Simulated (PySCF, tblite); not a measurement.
# C7H13BSe: geometry, infrared bands and NMR shifts

Wanted: the infrared bands and NMR shifts of C7H13BSe (`B[C@@H]1C[C@@H]1[C@H]1CC[Se]C1`), by calculation.

The runs use tblite 0.8.0 and PySCF 2.14.0, with density-fitted response routines of our own; the level of theory stands in each step. All values are computed, except where a source is named. Atoms are numbered from 0 throughout.

## Step 1: The molecule as given

22 atoms, charge 0, multiplicity 1; geometry from: force field or distance geometry start.

Bonds of the start (Å): B0–C1 1.59, C1–C2 1.52, C2–C3 1.52, C3–C4 1.54, C4–C5 1.53, C5–C6 1.52, C6–Se7 1.95, Se7–C8 1.95, C3–C1 1.53, C8–C4 1.52, B0–H9 1.17, B0–H10 1.18, C1–H11 1.12, C2–H12 1.11, C2–H13 1.11, C3–H14 1.12, C4–H15 1.11, C5–H16 1.11, C5–H17 1.11, C6–H18 1.10, C6–H19 1.11, C8–H20 1.11, C8–H21 1.11.

## Step 2: Geometry optimisation with GFN2-xTB

Job settings and geometry (Å):

```
{"job": {"kind": "relax", "xc": "GFN2-xTB", "basis": "xTB"}, "charge": 0, "multiplicity": 1}
B      2.555100     0.899500    -0.694600
C      2.193800    -0.420800     0.118100
C      1.463500    -1.471100    -0.700100
C      0.745300    -0.776800     0.450100
C     -0.392600     0.175800     0.057600
C     -1.701500    -0.589500    -0.153200
C     -2.820300     0.428800    -0.294700
Se    -2.430300     1.925200     0.896900
C     -0.635500     1.213800     1.140600
H      3.244800     0.839400    -1.636700
H      2.178800     1.954200    -0.307600
H      2.971800    -0.884100     0.779000
H      1.109400    -1.153500    -1.705900
H      1.749800    -2.518500    -0.493000
H      0.609200    -1.422500     1.354900
H     -0.163800     0.710200    -0.888200
H     -1.898100    -1.233100     0.735200
H     -1.642100    -1.235400    -1.057200
H     -2.862700     0.805800    -1.329200
H     -3.792500    -0.031200    -0.022500
H      0.097800     2.047000     1.082600
H     -0.590200     0.756000     2.149900
```

Started as:

```
OMP_NUM_THREADS=1 python probes_run.py task.json out
```

The driver reads the jobs from task.json and runs them one after another.

What it wrote:

```text
step      E/eV     max force
  0    -706.99424    1.228
  1    -707.12432    0.856
  2    -707.20994    0.410
  3    -707.23127    0.375
  4    -707.25321    0.333
  5    -707.26317    0.241
  6    -707.27388    0.214
  7    -707.27928    0.164
  8    -707.28330    0.117
  9    -707.28606    0.119
 10    -707.28843    0.117
 11    -707.29064    0.109
 12    -707.29310    0.101
 13    -707.29551    0.118
 14    -707.29753    0.118
 15    -707.29926    0.113
 16    -707.30113    0.108
 17    -707.30312    0.118
 18    -707.30486    0.107
 19    -707.30613    0.063
 20    -707.30711    0.069
 21    -707.30795    0.060
 22    -707.30865    0.062
 23    -707.30917    0.049
 24    -707.30961    0.053
 25    -707.31004    0.052
 26    -707.31043    0.045
 27    -707.31069    0.028
 28    -707.31089    0.029
 29    -707.31109    0.031
 30    -707.31132    0.042
 31    -707.31157    0.039
 32    -707.31182    0.032
 33    -707.31209    0.033
 34    -707.31246    0.049
 35    -707.31293    0.067
 36    -707.31343    0.059
 37    -707.31388    0.050
 38    -707.31430    0.055
 39    -707.31486    0.064
 40    -707.31575    0.103
 41    -707.31706    0.121
 42    -707.31860    0.109
 43    -707.32018    0.088
 44    -707.32161    0.094
 45    -707.32312    0.096
 46    -707.32486    0.158
 47    -707.32741    0.213
 48    -707.33047    0.172
 49    -707.33545    0.190
 50    -707.33775    0.156
 51    -707.34315    0.168
 52    -707.34868    0.422
 53    -707.35469    0.256
 54    -707.36065    0.264
 55    -707.36630    0.297
 56    -707.37175    0.251
 57    -707.37827    0.145
 58    -707.38099    0.208
 59    -707.38564    0.157
 60    -707.39006    0.168
 61    -707.39480    0.149
 62    -707.39867    0.172
 63    -707.40281    0.134
 64    -707.40636    0.237
 65    -707.41099    0.224
 66    -707.41658    0.210
 67    -707.42367    0.193
 68    -707.43092    0.175
 69    -707.43767    0.165
 70    -707.44304    0.174
 71    -707.43436    0.638
 72    -707.44880    0.260
 73    -707.45148    0.160
 74    -707.45468    0.104
 75    -707.45937    0.143
 76    -707.46231    0.145
 77    -707.46456    0.074
 78    -707.46589    0.082
 79    -707.46682    0.081
 80    -707.46732    0.076
 81    -707.46789    0.058
 82    -707.46854    0.040
 83    -707.46913    0.039
 84    -707.46929    0.034
 85    -707.46947    0.035
 86    -707.46965    0.031
 87    -707.46989    0.033
 88    -707.47009    0.032
 89    -707.47028    0.027
 90    -707.47048    0.026
 91    -707.47073    0.036
 92    -707.47106    0.042
 93    -707.47144    0.048
 94    -707.47187    0.058
 95    -707.47237    0.062
 96    -707.47291    0.051
 97    -707.47340    0.043
 98    -707.47376    0.039
 99    -707.47402    0.033
100    -707.47427    0.030
101    -707.47454    0.032
102    -707.47477    0.030
103    -707.47495    0.025
104    -707.47511    0.024
105    -707.47526    0.022
106    -707.47541    0.024
107    -707.47554    0.026
108    -707.47567    0.028
109    -707.47580    0.026
110    -707.47595    0.029
111    -707.47609    0.028
112    -707.47621    0.028
113    -707.47637    0.031
114    -707.47662    0.046
115    -707.47704    0.064
116    -707.47767    0.077
117    -707.47845    0.076
118    -707.47921    0.060
119    -707.47988    0.061
120    -707.48052    0.060
121    -707.48113    0.060
122    -707.48157    0.045
123    -707.48186    0.031
124    -707.48206    0.030
125    -707.48224    0.033
126    -707.48238    0.029
127    -707.48248    0.027
128    -707.48259    0.025
129    -707.48270    0.024
130    -707.48285    0.024
131    -707.48299    0.025
132    -707.48318    0.027
133    -707.48335    0.025
134    -707.48350    0.030
135    -707.48363    0.034
136    -707.48375    0.032
137    -707.48392    0.026
138    -707.48407    0.023
139    -707.48423    0.028
140    -707.48436    0.029
141    -707.48449    0.027
142    -707.48459    0.022
143    -707.48467    0.017
144    -707.48472    0.012
145    -707.48476    0.011
146    -707.48478    0.011
147    -707.48480    0.015
148    -707.48482    0.012
149    -707.48483    0.008
```

Along the way: (not every step is listed)

| step | energy from step 0 (eV) | largest force (eV/Å) |
| --- | --- | --- |
| 0 | 0.0000 | 1.2276 |
| 1 | -0.1301 | 0.8559 |
| 2 | -0.2157 | 0.4104 |
| 3 | -0.2370 | 0.3753 |
| 4 | -0.2590 | 0.3326 |
| 5 | -0.2689 | 0.2407 |
| 6 | -0.2796 | 0.2135 |
| 7 | -0.2850 | 0.1637 |
| 8 | -0.2891 | 0.1170 |
| 21 | -0.3137 | 0.0598 |
| 34 | -0.3182 | 0.0491 |
| 47 | -0.3332 | 0.2127 |
| 60 | -0.3958 | 0.1682 |
| 73 | -0.4572 | 0.1597 |
| 86 | -0.4754 | 0.0312 |
| 99 | -0.4798 | 0.0329 |
| 112 | -0.4820 | 0.0275 |
| 125 | -0.4880 | 0.0326 |
| 138 | -0.4898 | 0.0233 |
| 144 | -0.4905 | 0.0118 |
| 145 | -0.4905 | 0.0114 |
| 146 | -0.4905 | 0.0112 |
| 147 | -0.4906 | 0.0149 |
| 148 | -0.4906 | 0.0124 |
| 149 | -0.4906 | 0.0078 |

Close pairs (by a distance rule), those that changed most:

| bond | before (Å) | after (Å) | change (Å) |
| --- | --- | --- | --- |
| B0–C1 | 1.592 | 1.538 | -0.054 |
| C2–C3 | 1.523 | 1.480 | -0.044 |
| C1–H11 | 1.121 | 1.086 | -0.035 |
| C3–H14 | 1.120 | 1.086 | -0.034 |
| C2–H12 | 1.113 | 1.079 | -0.033 |
| C6–Se7 | 1.952 | 1.982 | +0.030 |
| Se7–C8 | 1.946 | 1.974 | +0.028 |
| C3–C4 | 1.535 | 1.509 | -0.026 |

The next job starts from the end point, and lists it.

## Step 3: Harmonic vibrations with GFN2-xTB

Job settings and geometry (Å):

```
{"job": {"kind": "ir", "xc": "GFN2-xTB", "basis": "xTB"}, "charge": 0, "multiplicity": 1}
B      2.551236     0.940597    -0.536274
C      2.166047    -0.436345     0.029597
C      1.470793    -1.477400    -0.840273
C      0.711717    -0.852708     0.265793
C     -0.426038     0.098983    -0.011035
C     -1.784410    -0.606461     0.004808
C     -2.848100     0.454600    -0.203206
Se    -2.288330     2.000813     0.903268
C     -0.490283     1.197602     1.043608
H      3.466530     1.515195    -0.089068
H      1.954593     1.417147    -1.422089
H      2.836695    -0.870853     0.764873
H      1.224536    -1.187605    -1.850560
H      1.793398    -2.503650    -0.746377
H      0.552589    -1.450441     1.157928
H     -0.287719     0.559295    -0.993073
H     -1.926558    -1.094673     0.972024
H     -1.841975    -1.366494    -0.776130
H     -2.885867     0.789381    -1.241096
H     -3.841065     0.135615     0.109532
H      0.265688     1.967124     0.888604
H     -0.383888     0.789664     2.051136
```

What it wrote:

```text
mode    cm-1     km/mol
  1      43.7      0.59
  2      82.7      1.59
  3     106.7      0.23
  4     155.1      0.78
  5     188.1      1.36
  6     243.4      0.86
  7     280.5      0.36
  8     313.6      0.16
  9     351.5      1.01
 10     415.5      1.57
 11     457.7      1.06
 12     499.3      2.64
 13     577.3      8.90
 14     634.8      7.39
 15     794.3      3.94
 16     799.9      2.67
 17     823.9    131.16
 18     848.9      3.50
 19     853.0      9.29
 20     877.4     23.91
 21     897.8      6.14
 22     918.2      8.96
 23     962.2      4.21
 24    1002.5     11.13
 25    1020.5     42.60
 26    1023.6     17.33
 27    1042.8      0.93
 28    1060.4      0.91
 29    1101.8      1.17
 30    1103.9      0.45
 31    1109.9      0.73
 32    1129.5      3.24
 33    1158.4      7.73
 34    1178.2     10.59
 35    1192.0     19.87
 36    1212.1     71.10
 37    1225.8     18.25
 38    1250.1      3.16
 39    1265.4      2.61
 40    1297.4      1.30
 41    1327.0      0.30
 42    1342.3     27.59
 43    1408.2     13.49
 44    1443.5      3.80
 45    1450.5      1.96
 46    1471.9      8.21
 47    1481.9      0.36
 48    2639.5    103.34
 49    2668.2    146.87
 50    2949.6      4.44
 51    2958.9      2.70
 52    2959.7     10.93
 53    2974.8     69.17
 54    2984.5     16.25
 55    2985.2     29.81
 56    2995.3     29.27
 57    3014.7     24.60
 58    3026.4     69.58
 59    3083.9     28.53
 60    3098.1     37.84
```

The strongest bands and the atoms that carry them (share of the mass-weighted mode):

| cm⁻¹ | km/mol | atoms |
| --- | --- | --- |
| 824 | 131.2 | H10 32 %, H9 26 %, B0 25 % |
| 1020 | 42.6 | C1 21 %, C3 15 %, H19 13 % |
| 1212 | 71.1 | H9 35 %, H10 28 %, B0 20 % |
| 2640 | 103.3 | H10 57 %, H9 39 % |
| 2668 | 146.9 | H9 54 %, H10 35 %, B0 11 % |
| 2975 | 69.2 | H16 57 %, H18 17 % |
| 3026 | 69.6 | H11 68 %, H14 23 % |
| 3098 | 37.8 | H12 73 %, H13 16 % |

## Step 4: Nuclear shieldings: PBE0/pcSseg-1

The job, as its differences from that of step 3:

```diff
@@ -1,2 +1,2 @@
-{"job": {"kind": "ir", "xc": "GFN2-xTB", "basis": "xTB"}, "charge": 0, "multiplicity": 1}
+{"job": {"kind": "nmr", "xc": "PBE0", "basis": "pcSseg-1"}, "charge": 0, "multiplicity": 1}
 B      2.551236     0.940597    -0.536274
```

Level: GIAO PBE0/pcSseg-1 NMR shielding, non-relativistic, gas phase.

What it wrote:

```text
coarse grid: 80912 points
cycle   1  E = -2699.9351305937  dE =  8.800e-02  |g| = 7.268e-01  |ddm| = 4.328e+00
cycle   2  E = -2699.9402989841  dE = -5.168e-03  |g| = 5.050e-01  |ddm| = 7.113e-01
cycle   3  E = -2699.9734714341  dE = -3.317e-02  |g| = 1.575e-01  |ddm| = 5.179e-01
cycle   4  E = -2699.9793085162  dE = -5.837e-03  |g| = 3.691e-02  |ddm| = 2.179e-01
cycle   5  E = -2699.9796760541  dE = -3.675e-04  |g| = 1.119e-02  |ddm| = 5.086e-02
cycle   6  E = -2699.9797059846  dE = -2.993e-05  |g| = 1.727e-03  |ddm| = 1.105e-02
cycle   7  E = -2699.9797065821  dE = -5.975e-07  |g| = 6.694e-04  |ddm| = 2.116e-03
final grid: 172576 points
cycle   8  E = -2699.9798054420  dE = -5.422e-08  |g| = 9.027e-04  |ddm| = 3.591e-03
cycle   9  E = -2699.9798052202  dE =  2.218e-07  |g| = 1.295e-03  |ddm| = 2.284e-03
cycle  10  E = -2699.9798056504  dE = -4.303e-07  |g| = 9.651e-05  |ddm| = 1.356e-03
cycle  11  E = -2699.9798056528  dE = -2.363e-09  |g| = 1.240e-05  |ddm| = 9.746e-05
cycle  12  E = -2699.9798056528  dE = -4.366e-11  |g| = 5.567e-06  |ddm| = 2.212e-05
converged SCF energy = -2699.9798056528

GIAO shielding tensors (ppm)
atom      isotropic    diamagn.    paramagn.     s11        s22        s33       span
  0 B       13.314     193.048    -179.734    -68.168    -21.928    130.037    198.206
  1 C      161.797     255.572     -93.774    101.916    178.704    204.772    102.857
  2 C      162.217     253.842     -91.625    141.338    162.581    182.733     41.395
  3 C      150.184     245.982     -95.798    122.022    142.233    186.298     64.276
  4 C      133.013     246.262    -113.248    107.840    127.658    163.542     55.702
  5 C      145.350     246.466    -101.117    119.443    153.544    163.062     43.620
  6 C      151.007     246.700     -95.692    111.610    164.995    176.416     64.806
  7 Se    1575.312    2997.353   -1422.041   1127.166   1382.595   2216.176   1089.010
  8 C      144.185     245.779    -101.594    103.166    151.728    177.660     74.495
  9 H       23.712      29.778      -6.066     16.998     26.106     28.032     11.034
 10 H       24.418      30.523      -6.105     14.534     27.473     31.246     16.712
 11 H       30.212      31.529      -1.317     24.410     26.624     39.603     15.194
 12 H       30.420      32.252      -1.832     24.956     28.795     37.508     12.552
 13 H       30.221      30.776      -0.556     24.928     25.905     39.829     14.901
 14 H       30.193      32.579      -2.386     23.774     29.552     37.253     13.478
 15 H       30.008      33.582      -3.573     24.836     31.002     34.187      9.350
 16 H       30.266      31.208      -0.942     25.769     29.285     35.743      9.974
 17 H       29.460      30.769      -1.309     23.691     28.759     35.931     12.240
 18 H       28.564      29.295      -0.731     22.512     26.373     36.808     14.296
 19 H       28.879      28.137       0.743     22.624     26.377     37.637     15.013
 20 H       29.708      30.502      -0.794     23.282     29.744     36.096     12.814
 21 H       28.859      30.714      -1.855     22.124     29.162     35.290     13.166
```

Run time: 2.2 min. Hardware: 1 thread of Arm Neoverse N1, shared host; peak memory 1.1 GiB.

The references, computed at this level on geometries of the same kind, shield at (ppm): 1H TMS 31.72, 13C TMS 186.9, 11B BF3·OEt2 100.1, 77Se Me2Se 1758. Their shielding less the atom's gives the shift. The references are single molecules in the gas phase. Atoms listed in one row are averaged.

| atoms | environment | σ (ppm) | δ (ppm) |
| --- | --- | --- | --- |
| C4 | sp3 CH in a ring | 133.0 | 53.9 |
| C8 | sp3 CH2 bonded to Se | 144.2 | 42.7 |
| C5 | sp3 CH2 in a ring | 145.3 | 41.6 |
| C3 | three-membered-ring carbon | 150.2 | 36.7 |
| C6 | sp3 CH2 bonded to Se | 151.0 | 35.9 |
| C1 | three-membered-ring carbon | 161.8 | 25.1 |
| C2 | three-membered-ring carbon | 162.2 | 24.7 |
| H9, H10 | hydrogen on a boron bonded to C | 24.06 | 7.65 |
| H18 | hydrogen on an sp3 CH2 bonded to Se | 28.56 | 3.15 |
| H21 | hydrogen on an sp3 CH2 bonded to Se | 28.86 | 2.86 |
| H19 | hydrogen on an sp3 CH2 bonded to Se | 28.88 | 2.84 |
| H17 | hydrogen on an sp3 CH2 in a ring | 29.46 | 2.26 |
| H20 | hydrogen on an sp3 CH2 bonded to Se | 29.71 | 2.01 |
| H15 | hydrogen on an sp3 CH in a ring | 30.01 | 1.71 |
| H14 | hydrogen on a three-membered-ring carbon | 30.19 | 1.52 |
| H11 | hydrogen on a three-membered-ring carbon | 30.21 | 1.50 |
| H13 | hydrogen on a three-membered-ring carbon | 30.22 | 1.50 |
| H16 | hydrogen on an sp3 CH2 in a ring | 30.27 | 1.45 |
| H12 | hydrogen on a three-membered-ring carbon | 30.42 | 1.30 |
| B0 | boron bonded to C, 2 H | 13.3 | 86.8 |
| Se7 | selenium bonded to 2 C, in a 5-membered ring | 1575 | 183 |

Charges from the same density, by scheme (e):

| atoms | Mulliken | IAO | Hirshfeld | ESP fit |
| --- | --- | --- | --- | --- |
| B0 | 0.19 | 0.02 | 0.14 | 0.31 |
| C1 | -0.40 | -0.28 | -0.11 | -0.26 |
| C2 | -0.11 | -0.27 | -0.08 | -0.18 |
| C3 | -0.17 | -0.10 | -0.02 | -0.20 |
| C4 | -0.33 | -0.10 | -0.02 | -0.18 |
| C5 | -0.13 | -0.25 | -0.07 | -0.38 |
| C6 | -0.23 | -0.36 | -0.09 | -0.17 |
| Se7 | -0.13 | 0.07 | 0.00 | -0.16 |
| C8 | -0.18 | -0.36 | -0.09 | -0.34 |

Mayer bond orders: B0–C1 1.04, C1–C2 0.91, C2–C3 0.98, C3–C4 0.98, C4–C5 1.00, C5–C6 1.02, C6–Se7 1.00, Se7–C8 1.01, C3–C1 0.88, C8–C4 0.99.

Ring of atoms C1, C2, C3: NICS(0) -42.6, NICS(1) -7.1, NICS(1)zz -21.5 ppm (means of both faces).

In rings of three or four atoms NICS is ruled by the nearby σ bonds, so it says little on aromaticity.

Ring of atoms C4, C5, C6, Se7, C8: NICS(0) -8.9, NICS(1) -4.7, NICS(1)zz -2.2 ppm (means of both faces).

## Step 5: What came out

| quantity | value |
| --- | --- |
| strongest single infrared mode (GFN2-xTB) | 2668 cm⁻¹, 147 km/mol |
| zero-point energy (GFN2-xTB) | 114.0 kcal/mol |
| 13C shifts against TMS (PBE0/pcSseg-1) | 53.9, 42.7, 41.6, 36.7, 35.9, 25.1, 24.7 ppm |
| 1H shifts against TMS (PBE0/pcSseg-1, means over atoms taken as alike) | 7.65, 3.15, 2.86, 2.84, 2.26, 2.01, 1.71, 1.52, 1.50, 1.50, 1.45, 1.30 ppm |
| 11B shifts against BF3·OEt2 (PBE0/pcSseg-1) | 86.8 ppm |
| 77Se shifts against Me2Se (PBE0/pcSseg-1) | 183 ppm |

What this shows: Over 149 steps the energy fell by 0.491 eV; of the close pairs, B0–C1 changed most, 1.592 to 1.538 Å. No mode is imaginary among the 60: a minimum at this level. The strongest single mode, at 2668 cm⁻¹, moves mainly H9 and H10. GFN2-xTB is a fitted tight-binding method: band positions and strengths are rough. Its intensities can rank the bands wrongly. At PBE0/pcSseg-1: The widest tensor belongs to Se7: span 1089 ppm, with a paramagnetic part of -1422 ppm. Spin-orbit coupling is left out, which matters for shieldings and couplings at and beside the heavy atoms.
